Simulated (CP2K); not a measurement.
**PM3 run of GaSnPH6 (SMILES [PH2][SnH2][GaH2])**

What is the vertical singlet–triplet gap of GaSnPH6 at PM3? 

Program for the calculation: CP2K 2026.2.

2 further runs of the same task are left out: 2 set aside as unsound or not needed.

### 1 The system as given

The species is GaSnPH6 (9 atoms), meant as a singlet with charge 0. SMILES: `[PH2][SnH2][GaH2]`. The shape comes from GFN2-xTB, which is rough for such elements, and wasn't checked as a minimum. This is one conformer, not always the lowest.

Bond lengths: P1–Sn2 2.535 Å, Sn2–Ga3 2.632 Å, P1–H4 1.383 Å, P1–H5 1.382 Å, Sn2–H6 1.714 Å, Sn2–H7 1.727 Å, Ga3–H8 1.599 Å, Ga3–H9 1.591 Å. Some angles: P1–Sn2–Ga3 126.9°, P1–Sn2–H6 102.8°, P1–Sn2–H7 110.1°, Ga3–Sn2–H6 102.9°, Ga3–Sn2–H7 112.0°, Sn2–P1–H4 94.0°, Sn2–P1–H5 93.4°, Sn2–Ga3–H8 126.5°, Sn2–Ga3–H9 119.9°, H6–Sn2–H7 96.7°.

### 2 Energy and gradient at PM3

Input file gas.inp:

```
&GLOBAL
  PROJECT gas
  RUN_TYPE ENERGY_FORCE
  PRINT_LEVEL MEDIUM
&END GLOBAL
&FORCE_EVAL
  METHOD QS
  &DFT
    # Quickstep
    &QS
      METHOD PM3
      EPS_DEFAULT 1.0E-10
      &SE
        &COULOMB
          CUTOFF [angstrom] 50
          RC_RANGE [angstrom] 0
        &END COULOMB
        &EXCHANGE
          CUTOFF [angstrom] 50
          RC_RANGE [angstrom] 0
        &END EXCHANGE
      &END SE
    &END QS
    &POISSON
      PERIODIC NONE
      POISSON_SOLVER ANALYTIC
    &END POISSON
    # SCF settings
    &SCF
      SCF_GUESS ATOMIC
      EPS_SCF 1.0E-07
      MAX_SCF 40
      &OT
        MINIMIZER DIIS
        PRECONDITIONER FULL_ALL
      &END OT
      &OUTER_SCF
        EPS_SCF 1.0E-07
        MAX_SCF 8
      &END OUTER_SCF
    &END SCF
    &PRINT
      &MOMENTS
        PERIODIC F
        REFERENCE COM
        MAX_MOMENT 1
      &END MOMENTS
      &MO_CUBES
        NLUMO 5
        NHOMO -1
        WRITE_CUBE F
      &END MO_CUBES
      &HIRSHFELD OFF
      &END HIRSHFELD
    &END PRINT
  &END DFT
  &SUBSYS
    &CELL
      ABC 11.5 13 13.3
      PERIODIC NONE
    &END CELL
    &COORD
      UNIT bohr
      P     -3.5264935     2.0590456    -2.2729437
      Sn     0.6304693     0.7728791    -0.2682277
      Ga     1.3386820    -2.8356285     3.0804048
      H     -3.5734343     0.0265129    -3.9166464
      H     -2.3775778     3.6043502    -4.0370786
      H      1.5027102     3.4391693     1.3493589
      H      3.0249224     0.8723543    -2.4831190
      H      1.0729865    -5.8064859     2.6013403
      H      1.9077352    -2.1321969     5.9469114
    &END COORD
    &TOPOLOGY
      &CENTER_COORDINATES
      &END CENTER_COORDINATES
    &END TOPOLOGY
  &END SUBSYS
  # extra output
  &PRINT
    &FORCES ON
    &END FORCES
  &END PRINT
&END FORCE_EVAL
```

Run with:

```sh
$ OMP_NUM_THREADS=1 cp2k.psmp -i gas.inp -o gas.out
```

Standard output:

```text
CP2K| version string:                                       CP2K version 2026.2
[...]
 GLOBAL| Method name                                                        CP2K
[...]
 GLOBAL| Run type                                                   ENERGY_FORCE
[...]
                             - Atoms:                                          9
[...]
                             - Spherical basis functions:                     18
[...]
 Number of electrons:                                                         18
[...]
     1 OT DIIS     0.15E+00    0.0     0.40058666       -10.5691334210 -1.06E+01
[...]
    15 OT DIIS     0.15E+00    0.0     0.00000009       -12.9308337638 -4.73E-13
  *** SCF run converged in    15 steps ***
  Core-core repulsion energy [eV]:                            597.32328025968548
  Core Hamiltonian energy [eV]:                              -477.05567345092430
  Two-electron integral energy [eV]:                         -944.26697588261516
  Electronic energy [eV]:                                    -949.18916139223188
  Total energy [eV]:                                         -351.86588113254646
  Atomic reference energy [eV]:                               355.41496764875211
  Heat of formation [kcal/mol]:                                81.84388585098398
[...]
 SE_DIPOLE| Moment [Debye]          0.56174901      -0.24196318       0.63297932
 SE_DIPOLE| Derivative [a.u.]       0.00000000       0.00000000       0.00000000
 *** WARNING in qs_scf_post_se.F:140 :: Printing of MO cube files not ***
 *** implemented for Semi-Empirical method.                           ***
 ENERGY| Total FORCE_EVAL ( QS ) energy [hartree]            -12.930833763817592
 FORCES| Atomic forces [hartree/bohr]
 FORCES|   Atom     x               y               z               |f|
 FORCES|      1  1.68011973E-02 -1.16472515E-02 -1.53939234E-02   2.55912402E-02
 FORCES|      2  7.39990370E-03 -1.58442709E-03  8.18843139E-03   1.11498607E-02
 FORCES|      3 -7.71825450E-03  1.17446728E-02 -1.50342369E-02   2.05800163E-02
 FORCES|      4 -4.30020638E-03  8.14706151E-03  8.90889552E-03   1.28154128E-02
 FORCES|      5 -5.95990808E-03 -3.72392227E-03  9.53054121E-03   1.18414238E-02
 FORCES|      6 -2.20681856E-03 -2.87202426E-03  2.72964771E-03   4.53536637E-03
 FORCES|      7 -5.87343742E-03 -5.87652511E-03  4.13241211E-03   9.27942048E-03
 FORCES|      8 -3.13420155E-04 -6.55104582E-04 -6.07025904E-03   6.11354554E-03
 FORCES|      9  2.17094407E-03  6.46752053E-03  3.00849140E-03   7.45606066E-03
 FORCES| Sum     2.77555756E-17  1.44849410E-16  4.16333634E-17
 FORCES| Total atomic force                                       1.53248362E-16
[...]
```

Wall time 1.1 s (1 thread of Arm Neoverse N1, shared host); peak memory 0.14 GiB.

### 3 The triplet

Input file gas.inp:

```
&GLOBAL
   PROJECT_NAME gas
   RUN_TYPE ENERGY_FORCE
   PRINT_LEVEL MEDIUM
&END GLOBAL

&FORCE_EVAL
   METHOD QS
   &DFT
      CHARGE 0
      MULTIPLICITY 3
      SPIN_POLARIZED T
      ! Quickstep
      &QS
         METHOD PM3
         EPS_DEFAULT 1.0E-10
         &SE
            &COULOMB
               CUTOFF [angstrom] 50
               RC_RANGE [angstrom] 0
            &END COULOMB
            &EXCHANGE
               CUTOFF [angstrom] 50
               RC_RANGE [angstrom] 0
            &END EXCHANGE
         &END SE
      &END QS
      &POISSON
         PERIODIC NONE
         POISSON_SOLVER ANALYTIC
      &END POISSON
      ! self-consistent field
      &SCF
         SCF_GUESS ATOMIC
         EPS_SCF 1.0E-07
         MAX_SCF 30
         &OT ON
            MINIMIZER DIIS
            PRECONDITIONER FULL_ALL
         &END OT
         &OUTER_SCF
            EPS_SCF 1.0E-07
            MAX_SCF 5
         &END OUTER_SCF
      &END SCF
      &PRINT
         &MOMENTS
            PERIODIC F
            REFERENCE COM
            MAX_MOMENT 1
         &END MOMENTS
         &MO_CUBES
            NLUMO 5
            NHOMO -1
            WRITE_CUBE F
         &END MO_CUBES
         &HIRSHFELD OFF
         &END HIRSHFELD
      &END PRINT
   &END DFT
   ! atoms, cell and kinds
   &SUBSYS
      &CELL
         ABC [angstrom] 11.5 13 13.3
         PERIODIC NONE
      &END CELL
      &COORD
         UNIT bohr
         P     -3.5264935     2.0590456    -2.2729437
         Sn     0.6304693     0.7728791    -0.2682277
         Ga     1.3386820    -2.8356285     3.0804048
         H     -3.5734343     0.0265129    -3.9166464
         H     -2.3775778     3.6043502    -4.0370786
         H      1.5027102     3.4391693     1.3493589
         H      3.0249224     0.8723543    -2.4831190
         H      1.0729865    -5.8064859     2.6013403
         H      1.9077352    -2.1321969     5.9469114
      &END COORD
      &TOPOLOGY
         &CENTER_COORDINATES
         &END CENTER_COORDINATES
      &END TOPOLOGY
   &END SUBSYS
   ! extra output
   &PRINT
      &FORCES ON
      &END FORCES
   &END PRINT
&END FORCE_EVAL
```

Run with:

```sh
$ OMP_NUM_THREADS=1 cp2k.psmp -i gas.inp > gas.out 2>&1
```

Standard output:

```text
CP2K| version string:                                       CP2K version 2026.2
[...]
 GLOBAL| Method name                                                        CP2K
[...]
 GLOBAL| Run type                                                   ENERGY_FORCE
[...]
                             - Atoms:                                          9
[...]
                             - Spherical basis functions:                     18
[...]
 Number of electrons:                                                         10
[...]
     1 OT DIIS     0.15E+00    0.0     0.19978913       -10.5844953655 -1.06E+01
[...]
     7 OT DIIS     0.15E+00    0.0     0.00000009       -12.8844734843 -5.00E-12
  *** SCF run converged in     7 steps ***
  Core-core repulsion energy [eV]:                            597.32328025968548
  Core Hamiltonian energy [eV]:                              -473.24230359576825
  Two-electron integral energy [eV]:                         -949.37066086884874
  Electronic energy [eV]:                                    -947.92763403019262
  Total energy [eV]:                                         -350.60435377050715
  Atomic reference energy [eV]:                               355.41496764875211
  Heat of formation [kcal/mol]:                               110.93540022945571
[...]
 SE_DIPOLE| Moment [Debye]          0.44417370      -0.92203938       1.86973387
 SE_DIPOLE| Derivative [a.u.]       0.00000000       0.00000000       0.00000000
 *** WARNING in qs_scf_post_se.F:140 :: Printing of MO cube files not ***
 *** implemented for Semi-Empirical method.                           ***
 ENERGY| Total FORCE_EVAL ( QS ) energy [hartree]            -12.884473484287067
 FORCES| Atomic forces [hartree/bohr]
 FORCES|   Atom     x               y               z               |f|
 FORCES|      1  1.30514839E-02 -1.16883648E-02 -1.26631057E-02   2.16174317E-02
 FORCES|      2  9.98677314E-04  1.46726042E-02 -1.01897919E-02   1.78917447E-02
 FORCES|      3 -8.68860526E-04  3.60428429E-03 -2.31474100E-03   4.37079052E-03
 FORCES|      4 -4.63392321E-03  6.52384220E-03  7.25266540E-03   1.07997647E-02
 FORCES|      5 -4.40840172E-03 -2.20598308E-03  7.68874513E-03   9.13329999E-03
 FORCES|      6 -8.81069465E-04 -5.43579484E-03  6.39074812E-03   8.43598308E-03
 FORCES|      7 -3.69241379E-03 -7.83699614E-03  4.94111811E-03   9.97331822E-03
 FORCES|      8 -1.69537481E-03 -3.93150239E-03 -7.42275076E-03   8.56902770E-03
 FORCES|      9  2.12988226E-03  6.29791063E-03  6.31711264E-03   9.17093173E-03
 FORCES| Sum     2.08166817E-17  1.38777878E-16 -2.70616862E-16
 FORCES| Total atomic force                                       3.04837858E-16
[...]
```

It took 2.1 s on 1 thread of Arm Neoverse N1, shared host; peak memory 0.14 GiB.

### 4 What came out

Level: PM3.

| quantity | value |
| --- | --- |
| singlet: total energy | -12.93083 Eh |
| singlet: dipole moment | 0.88 D |
| singlet: heat of formation at this unrelaxed shape | 81.8 kcal/mol |
| singlet: largest force on an atom | 1.316 eV/Å |
| triplet: total energy | -12.88447 Eh |
| triplet: dipole moment | 2.13 D |
| triplet: heat of formation at this unrelaxed shape | 110.9 kcal/mol |
| triplet: largest force on an atom | 1.112 eV/Å |
| vertical energy of the triplet above the singlet | 1.262 eV |

**Reading.** At this shape the triplet lies 1.26 eV (122 kJ/mol) above the singlet. The largest force (singlet) is 1.32 eV/Å: the shape isn't a stationary point for this species at this level.
